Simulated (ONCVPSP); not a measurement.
**An ONCV potential for gadolinium, from input to tests**

Aim: build the potential from the settings below, then test how well it stands in for the atom: other configurations, scattering, ghost states and the plane-wave cutoff that it needs.

The numbers are computed with ONCVPSP 4.0.1.1 (patched build) (LDA (Perdew-Wang 92), scalar-relativistic, spin-unpolarised reference atom).

## Step 1: Settings

Typed settings, in words:

| Item | Value |
| --- | --- |
| element | gadolinium (Gd, Z = 64) |
| type | optimised norm-conserving Vanderbilt (ONCV) |
| frozen core | [Kr] 4d10 |
| valence charge | 18 |
| reference configuration | 4f7 5s2 5p6 5d1 (charge +2) |
| partial waves | 5s: rc 2.25 bohr, ncon 3, nbas 7, qcut 4.9 1/bohr, 3 projectors, debl 2.5 Ha; 5p: rc 2.10 bohr, ncon 5, nbas 8, qcut 6.5 1/bohr, 2 projectors, debl 2.7 Ha; 5d: rc 2.10 bohr, ncon 3, nbas 7, qcut 4.8 1/bohr, 2 projectors, debl 2.3 Ha; 4f: rc 0.70 bohr, ncon 4, nbas 7, qcut 15 1/bohr, local |
| local potential | the f channel |
| core correction | not asked for |

An earlier all-electron run gives the scale for the radii.

All-electron outer shells of the reference configuration (LDA (PZ), scalar-relativistic, ld1.x):

| shell | level (eV) | outermost node (bohr) | outermost maximum (bohr) |
| --- | --- | --- | --- |
| 5s | -63.76 | 0.65 | 1.20 |
| 5p | -41.18 | 0.70 | 1.35 |
| 4f | -22.79 | – | 0.56 |
| 5d | -15.41 | 0.79 | 1.90 |
| 6s | -15.21 | 1.58 | 3.02 |
| 6p | -10.73 | 1.87 | 3.68 |

## Step 2: Generating the potential

File Gd.dat:

```
# ATOM AND REFERENCE CONFIGURATION
# atsym  z   nc   nv     iexc    psfile
  Gd 64.00    9    4  -001012      upf
#
#   n    l    f
    1    0    2.00
    2    0    2.00
    2    1    6.00
    3    0    2.00
    3    1    6.00
    3    2   10.00
    4    0    2.00
    4    1    6.00
    4    2   10.00
    4    3    7.00
    5    0    2.00
    5    1    6.00
    5    2    1.00
#
# PSEUDOPOTENTIAL AND OPTIMIZATION
# lmax
    3
#
#   l,   rc,      ep,       ncon, nbas, qcut
    0    2.25    0.00    3    7    4.90
    1    2.10    0.00    5    8    6.50
    2    2.10    0.00    3    7    4.80
    3    0.70    0.00    4    7   15.00
#
# LOCAL POTENTIAL
# lloc, lpopt,  rc(5),   dvloc0
    3    5    0.70    0.00
#
# VANDERBILT-KLEINMAN-BYLANDER PROJECTORs
# l, nproj, debl
    0    3    2.50
    1    2    2.70
    2    2    2.30
    3    0    3.00
#
# MODEL CORE CHARGE
# icmod, fcfact, rcfact
    0    0.00    0.00
#
# LOG DERIVATIVE ANALYSIS
# epsh1, epsh2, depsh
   -4.00    5.00    0.02
#
# OUTPUT GRID
# rlmax, drl
    6.00    0.01
#
# TEST CONFIGURATIONS
# ncnf
    4
# nvcnf
#   n    l    f
    5
    4    3    7.00
    5    0    2.00
    5    1    6.00
    5    2    1.00
    6    0    2.00
#
    5
    4    3    7.00
    5    0    2.00
    5    1    6.00
    5    2    1.00
    6    0    1.00
#
    4
    4    3    7.00
    5    0    2.00
    5    1    6.00
    5    2    0.00
#
    5
    4    3    7.00
    5    0    2.00
    5    1    5.00
    5    2    1.00
    6    0    2.00
#
```

The run is started by

```console
$ oncvpsp.x < Gd.dat > Gd.out
```

What the program wrote to Gd.out (without the consistency checks and plot data):

```text
ONCVPSP  (Optimized Norm-Conservinng Vanderbilt PSeudopotential)
scalar-relativistic version 4.0.1.1, modified

#   n    l    f        energy (Ha)
    1    0    2.00    -1.8400972E+03
    2    0    2.00    -3.0429259E+02
    2    1    6.00    -2.7095890E+02
    3    0    2.00    -6.7837070E+01
    3    1    6.00    -5.7511004E+01
    3    2   10.00    -4.3850259E+01
    4    0    2.00    -1.4052435E+01
    4    1    6.00    -1.0646539E+01
    4    2   10.00    -5.9343358E+00
    4    3    7.00    -8.3755099E-01
    5    0    2.00    -2.3433661E+00
    5    1    6.00    -1.5136074E+00
    5    2    1.00    -5.6611276E-01

Reference configufation results
  iterations    30
  all-electron total energy (Ha)   -1.12628597D+04

Begin loop to  construct optimized pseudo wave functions
and semi-local pseudopoentials for all angular momenta

WARNING wellstate: moderately localized bound state found for n= 6 l=  0
WARNING scattering state with energy  0.05000000
WARNING will be used for the first projector

   Wellstate for l =  0  n =  7
     eigenvalue =   0.0500
     asymptotic potential =   0.5500
     half-point radius =  5.4629

   Wellstate for l =  0  n =  8
     eigenvalue =   2.5500
     asymptotic potential =   3.0500
     half-point radius =  3.6377

Calculating optimized projector #   1

 for l=   0

    Fraction of norm inside rc  0.966091
    Optimizing pswf for qcut=   4.90 a_B^-1,  ecut=  11.99 Ha
    Residual kinetic energy error=  6.15D-06 Ha

    Energy error per electron        Cutoff
         Ha          eV             Ha
         0.01000     0.27211        2.96
         0.00100     0.02721        7.65
         0.00010     0.00272        9.76
         0.00001     0.00027       11.89

Calculating optimized projector #   2

 for l=   0

    Fraction of norm inside rc  0.096584
    Optimizing pswf for qcut=   4.90 a_B^-1,  ecut=  11.99 Ha
    Residual kinetic energy error=  2.36D-05 Ha

    Energy error per electron        Cutoff
         Ha          eV             Ha
         0.01000     0.27211        3.03
         0.00100     0.02721        8.29
         0.00010     0.00272       10.73
         0.00001     0.00027       17.05

Calculating optimized projector #   3

 for l=   0

    Fraction of norm inside rc  0.101297
    Optimizing pswf for qcut=   4.90 a_B^-1,  ecut=  11.99 Ha
    Residual kinetic energy error=  1.95D-04 Ha

    Energy error per electron        Cutoff
         Ha          eV             Ha
         0.01000     0.27211        8.67
         0.00100     0.02721       10.77
         0.00010     0.00272       13.15
         0.00001     0.00027       38.74

   Wellstate for l =  1  n =  7
     eigenvalue =   1.1864
     asymptotic potential =   1.6864
     half-point radius =  3.5439

Calculating optimized projector #   1

 for l=   1

    Fraction of norm inside rc  0.851129
    Optimizing pswf for qcut=   6.50 a_B^-1,  ecut=  21.11 Ha
    Residual kinetic energy error=  2.59D-05 Ha

    Energy error per electron        Cutoff
         Ha          eV             Ha
         0.01000     0.27211       10.55
         0.00100     0.02721       15.72
         0.00010     0.00272       19.17
         0.00001     0.00027       36.41

Calculating optimized projector #   2

 for l=   1

    Fraction of norm inside rc  0.099684
    Optimizing pswf for qcut=   6.50 a_B^-1,  ecut=  21.11 Ha
    Residual kinetic energy error=  5.18D-05 Ha

    Energy error per electron        Cutoff
         Ha          eV             Ha
         0.01000     0.27211        8.58
         0.00100     0.02721       16.26
         0.00010     0.00272       20.09
         0.00001     0.00027       33.05

   Wellstate for l =  2  n =  7
     eigenvalue =   1.7339
     asymptotic potential =   2.2339
     half-point radius =  3.7436

Calculating optimized projector #   1

 for l=   2

    Fraction of norm inside rc  0.447943
    Optimizing pswf for qcut=   4.80 a_B^-1,  ecut=  11.54 Ha
    Residual kinetic energy error=  2.30D-05 Ha

    Energy error per electron        Cutoff
         Ha          eV             Ha
         0.01000     0.27211        6.31
         0.00100     0.02721        8.54
         0.00010     0.00272       10.51
         0.00001     0.00027       13.35

Calculating optimized projector #   2

 for l=   2

    Fraction of norm inside rc  0.100605
    Optimizing pswf for qcut=   4.80 a_B^-1,  ecut=  11.54 Ha
    Residual kinetic energy error=  2.33D-04 Ha

    Energy error per electron        Cutoff
         Ha          eV             Ha
         0.01000     0.27211        7.59
         0.00100     0.02721       10.02
         0.00010     0.00272       12.42
         0.00001     0.00027       20.33

Calculating optimized projector #   1

 for l=   3

    Fraction of norm inside rc  0.451931
    Optimizing pswf for qcut=  15.01 a_B^-1,  ecut= 112.63 Ha
    Residual kinetic energy error=  1.72D-01 Ha

    Energy error per electron        Cutoff
         Ha          eV             Ha
         0.01000     0.27211      363.02
         0.00100     0.02721      424.01
         0.00010     0.00272      572.37

Construct Vanderbilt / Kleinmman-Bylander projectors

B matrix Hermiticity error, ll=   0
   1   2   -2.1335E-04
   1   3    4.6144E-04
   2   3    1.0953E-04

  Orthonormal projector coefficients  4.7832E+01  3.3928E+00  6.6112E-01

B matrix Hermiticity error, ll=   1
   1   2   -2.5330E-04

  Orthonormal projector coefficients  2.3024E+01  1.2445E+00

B matrix Hermiticity error, ll=   2
   1   2   -1.5376E-04

  Orthonormal projector coefficients  1.2538E+01  6.7951E-01

Pseudoatom total energy -110.055106

Diagnostic tests using Vanderbilt-Kleinman-Bylander pseudopotentials
  1 or more projectors used as specified by nproj input data

   l    rcore       rmatch      e in        delta e   norm test  slope test

   0   2.2581121   2.3266733  -2.3433661   0.0000090   1.0001833   1.0001779
   0   2.2581121   2.3266733   0.0500000   0.0000724   1.0002713   1.0002713
   0   2.2581121   2.3266733   2.5500000   0.0000124   1.0002832   1.0002832

   1   2.1016952   2.1655072  -1.5136074  -0.0000021   1.0000830   1.0000902
   1   2.1016952   2.1655072   1.1863926   0.0000361   1.0002396   1.0002396

   2   2.1016952   2.1655072  -0.5661128  -0.0000019   1.0000438   1.0000100
   2   2.1016952   2.1655072   1.7338872   0.0000336   1.0002339   1.0002339

   3   0.7032978   0.7246515  -0.8375510   0.0004576   1.0000794   0.9996318

 Testing for bound ghosts
   n   l    E NL Schr. Eq   E Basis Diag.   E Cutoff

       0                      -56.197921     51.95  WARNING - GHOST(-)
   1   0       -2.343357       -2.310213     51.95

       1                      -23.700289     68.73  WARNING - GHOST(-)
   2   1       -1.513610       -1.510255     68.73

       2                       -5.734234     58.24  WARNING - GHOST(-)
   3   2       -0.566115       -0.563349     58.24

 Testing for highly-localized positive-energy ghosts
       l    <radius>/rc     E Basis Diag.   E Cutoff

       0        0.243630       -0.197398     51.95  WARNING - GHOST(+)

       1        0.546217        4.850954     68.73  WARNING - GHOST(+)

Test configuration 0

   n   l     f        eae           eps        diff
   1   0  2.0000-1840.09721170
   2   0  2.0000 -304.29259313
   2   1  6.0000 -270.95890160
   3   0  2.0000  -67.83707025
   3   1  6.0000  -57.51100440
   3   2 10.0000  -43.85025930
   4   0  2.0000  -14.05243533
   4   1  6.0000  -10.64653880
   4   2 10.0000   -5.93433578
   4   3  7.0000   -0.83755099   -0.83709338    4.58D-04
   5   0  2.0000   -2.34336610   -2.34335706    9.03D-06
   5   1  6.0000   -1.51360739   -1.51360953   -2.13D-06
   5   2  1.0000   -0.56611276   -0.56611471   -1.94D-06

    Total energies and differences
      AE_ref= -1.12628597D+04  AE_tst= -1.12628597D+04  dif=  0.00D+00
      PS_ref= -1.10055106D+02  PS_tst= -1.10055106D+02  dif= -1.85D-13
      PSP excitation error=  1.85D-13

Test configuration 1

   n   l     f        eae           eps        diff
   1   0  2.0000-1839.58252182
   2   0  2.0000 -303.78076381
   2   1  6.0000 -270.44687651
   3   0  2.0000  -67.32651584
   3   1  6.0000  -57.00042474
   3   2 10.0000  -43.33965182
   4   0  2.0000  -13.54158112
   4   1  6.0000  -10.13558318
   4   2 10.0000   -5.42331933
   4   3  7.0000   -0.32718721   -0.32308837    4.10D-03
   5   0  2.0000   -1.83279026   -1.83203341    7.57D-04
   5   1  6.0000   -1.00566899   -1.00592006   -2.51D-04
   5   2  1.0000   -0.09886336   -0.09910468   -2.41D-04
   6   0  2.0000   -0.15689338   -0.15684842    4.50D-05

    Total energies and differences
      AE_ref= -1.12628597D+04  AE_tst= -1.12635660D+04  dif= -7.06D-01
      PS_ref= -1.10055106D+02  PS_tst= -1.10761616D+02  dif= -7.07D-01
      PSP excitation error=  1.68D-04

Test configuration 2

   n   l     f        eae           eps        diff
   1   0  2.0000-1839.82009663
   2   0  2.0000 -304.01721131
   2   1  6.0000 -270.68339737
   3   0  2.0000  -67.56258686
   3   1  6.0000  -57.23650401
   3   2 10.0000  -43.57572353
   4   0  2.0000  -13.77776827
   4   1  6.0000  -10.37180183
   4   2 10.0000   -5.65954852
   4   3  7.0000   -0.56322899   -0.56052082    2.71D-03
   5   0  2.0000   -2.06898949   -2.06853055    4.59D-04
   5   1  6.0000   -1.24118815   -1.24133855   -1.50D-04
   5   2  1.0000   -0.31765592   -0.31781973   -1.64D-04
   6   0  1.0000   -0.35074742   -0.35073165    1.58D-05

    Total energies and differences
      AE_ref= -1.12628597D+04  AE_tst= -1.12633143D+04  dif= -4.55D-01
      PS_ref= -1.10055106D+02  PS_tst= -1.10509853D+02  dif= -4.55D-01
      PSP excitation error=  1.34D-04

Test configuration 3

   n   l     f        eae           eps        diff
   1   0  2.0000-1840.51422000
   2   0  2.0000 -304.71159954
   2   1  6.0000 -271.37796884
   3   0  2.0000  -68.25138232
   3   1  6.0000  -57.92537975
   3   2 10.0000  -44.26542589
   4   0  2.0000  -14.46681500
   4   1  6.0000  -11.06125322
   4   2 10.0000   -6.34962866
   4   3  7.0000   -1.25075245   -1.24687447    3.88D-03
   5   0  2.0000   -2.75414302   -2.75275694    1.39D-03
   5   1  6.0000   -1.91361833   -1.91382181   -2.03D-04

    Total energies and differences
      AE_ref= -1.12628597D+04  AE_tst= -1.12621231D+04  dif=  7.37D-01
      PS_ref= -1.10055106D+02  PS_tst= -1.09318172D+02  dif=  7.37D-01
      PSP excitation error= -3.10D-04

Test configuration 4

   n   l     f        eae           eps        diff
   1   0  2.0000-1840.02809399
   2   0  2.0000 -304.21459600
   2   1  6.0000 -270.88222953
   3   0  2.0000  -67.75098996
   3   1  6.0000  -57.42515568
   3   2 10.0000  -43.76492086
   4   0  2.0000  -13.96723454
   4   1  6.0000  -10.56188516
   4   2 10.0000   -5.85004818
   4   3  7.0000   -0.74705830   -0.73945914    7.60D-03
   5   0  2.0000   -2.23805617   -2.23808611   -2.99D-05
   5   1  5.0000   -1.39316994   -1.39385661   -6.87D-04
   5   2  1.0000   -0.41344393   -0.41406673   -6.23D-04
   6   0  2.0000   -0.39967291   -0.39950328    1.70D-04

    Total energies and differences
      AE_ref= -1.12628597D+04  AE_tst= -1.12623734D+04  dif=  4.86D-01
      PS_ref= -1.10055106D+02  PS_tst= -1.09567500D+02  dif=  4.88D-01
      PSP excitation error= -1.33D-03
```

Wall time 7.3 s (1 thread of Neoverse-N1, shared host).

The projector energies used in the s channel were -2.343, 0.050, 2.550 Ha; the program set a typed value aside.

All-electron and pseudo partial waves u(r) = r·R(r), from the program's wave files:

```
r (bohr)    5p AE   5p PS
   0.113   0.1198  0.0099
   0.225   0.2247  0.0411
   0.338  -0.2554  0.0956
   0.450  -0.4783  0.1727
   0.563  -0.3604  0.2720
   0.675  -0.0736  0.3869
   0.788   0.2439  0.5114
   0.900   0.5135  0.6334
   1.013   0.7142  0.7438
   1.125   0.8423  0.8308
   1.238   0.9103  0.8886
   1.350   0.9303  0.9130
   1.463   0.9155  0.9061
   1.575   0.8770  0.8733
   1.688   0.8229  0.8220
   1.800   0.7606  0.7605
   1.913   0.6939  0.6938
   2.025   0.6272  0.6272
   2.138   0.5618  0.5618
   2.250   0.5003  0.5002
   2.363   0.4424  0.4424
   2.475   0.3897  0.3897
   2.588   0.3414  0.3414
   2.700   0.2983  0.2983
   2.813   0.2595  0.2595
   2.925   0.2253  0.2253
```

## Step 3: The configuration tests of the same run

The tests as a table, with energies relative to 4f7 5s2 5p6 5d1.

```tsv
valence configuration	charge	ΔE all-electron (eV)	error AE − PS (meV)
4f7 5s2 5p6 5d1 6s2	0	-19.221	+4.6
4f7 5s2 5p6 5d1 6s1	+1	-12.371	+3.6
4f7 5s2 5p6 5d0	+3	20.045	-8.4
4f7 5s2 5p5 5d1 6s2	+1	13.232	-36
```

## Step 4: Does it scatter like the atom?

Taken from the files of the generation run. The phase is arctan(r·R′/R) of the radial function R, unwrapped, with energies in Ha. A pole is an energy at which the radial function vanishes at the test radius. The pseudo phase is shifted by a multiple of π to meet the all-electron one at the reference energy. Levels narrower than the energy grid can be missing from the poles. The last column is the largest difference on the grid between −0.5 and +0.5 Ha.

| channel | radius (bohr) | reference (Ha) | poles AE | poles PS | window around the reference with phases within 0.05 rad (Ha) | largest difference near zero (rad) |
| --- | --- | --- | --- | --- | --- | --- |
| s | 2.29 | -2.34 | -2.17, 2.78 | -2.17, -0.29, 2.78 | below -0.3 | 3.142 |
| p | 2.13 | -1.51 | -0.96, 4.94 | -0.96, 4.38 | below 4.5 | 0.000 |
| d | 2.13 | -0.57 | 0.70 | 0.70 | the whole range | 0.000 |
| f | 0.71 | -0.84 | none | none | the whole range | 0.003 |

Phases (rad) along the scan:

```
E (Ha)    s AE    s PS    p AE    p PS
 -3.98   1.315   1.315   1.300   1.300
 -3.50   1.261   1.261   1.254   1.254
 -3.02   1.125   1.125   1.174   1.174
 -2.54  -0.386  -0.386   0.989   0.989
 -2.06  -1.638  -1.638   0.222   0.222
 -1.58  -1.806  -1.806  -1.183  -1.183
 -1.10  -1.958  -1.958  -1.523  -1.523
 -0.62  -2.248  -2.249  -1.665  -1.665
 -0.14  -3.095  -6.236  -1.778  -1.778
  0.34  -4.068  -7.209  -1.927  -1.927
  0.82  -4.401  -7.542  -2.236  -2.236
  1.30  -4.539  -7.680  -3.135  -3.135
  1.78  -4.616  -7.757  -4.064  -4.065
  2.26  -4.668  -7.809  -4.375  -4.377
  2.74  -4.709  -7.851  -4.507  -4.509
  3.22  -4.746  -7.888  -4.580  -4.585
  3.70  -4.785  -7.927  -4.629  -4.637
  4.18  -4.832  -7.974  -4.666  -4.685
  4.66  -4.901  -8.043  -4.696  -4.862
```

## Step 5: Plane-wave cutoff and ghosts

From the same output: the cutoffs (Ha) at which the residual kinetic energy of the hardest occupied pseudo-wave falls to 1 and 0.1 mHa per electron are 424 Ha and 572 Ha.

The program's own ghost test: GHOST(-) flagged for s at -1529.2 eV, p at -644.9 eV, d at -156.0 eV; GHOST(+) flagged for s at -5.4 eV, p at 132.0 eV.

Cutoff (Ha) at which the first wave of each channel reaches a given error (Ha per electron):

```
  error     s     p     d      f
1.0e-02   3.0  10.5   6.3  363.0
3.2e-03   6.0  13.5   7.5  398.0
1.0e-03   7.7  15.7   8.5  424.0
3.2e-04   8.8  17.5   9.5  502.9
1.0e-04   9.8  19.2  10.5  572.4
3.2e-05  10.8  20.8  11.5  716.3
```

## Step 6: Results

| quantity | value |
| --- | --- |
| cutoffs for 1 and 0.1 mHa per electron, occupied waves | 424 Ha and 572 Ha |
| bound ghosts | s at -1529.22 eV, p at -644.92 eV, d at -156.04 eV |
| GHOST(+) flags | s at -5 eV, p at 132 eV |
| largest miss of a reference level | 12 meV (4f) |
| largest test error (AE − PS) | -36 meV, for 4f7 5s2 5p5 5d1 6s2 |
| largest phase difference near zero energy, channels read | 3.142 rad |
| projector energies reset by the program | s: -2.343, 0.050, 2.550 Ha |

What this shows: It has a bound ghost (s, p, d), a state that the atom doesn't have, and that rules the file out. Close by lies the frozen 4d level (-161.5 eV). By total energies transferability is fair: the largest error is 36 meV on 13.2 eV, for 4f7 5s2 5p5 5d1 6s2. By its cutoff, 424 Ha for the looser tolerance, it is very hard. At the looser tolerance the 4f wave is the slowest; 5p needs 16 Ha. Near zero energy the largest phase difference among the channels read is 3.14 rad, in the s channel. A step near π is an extra or missing state, not a misfit of shape. The pseudo curves have a pole with no partner nearby in the atom's: s at -0.29 Ha. The program also flags highly localised states, GHOST(+) (s, p). These are tests on the free atom; a crystal test is still owed.
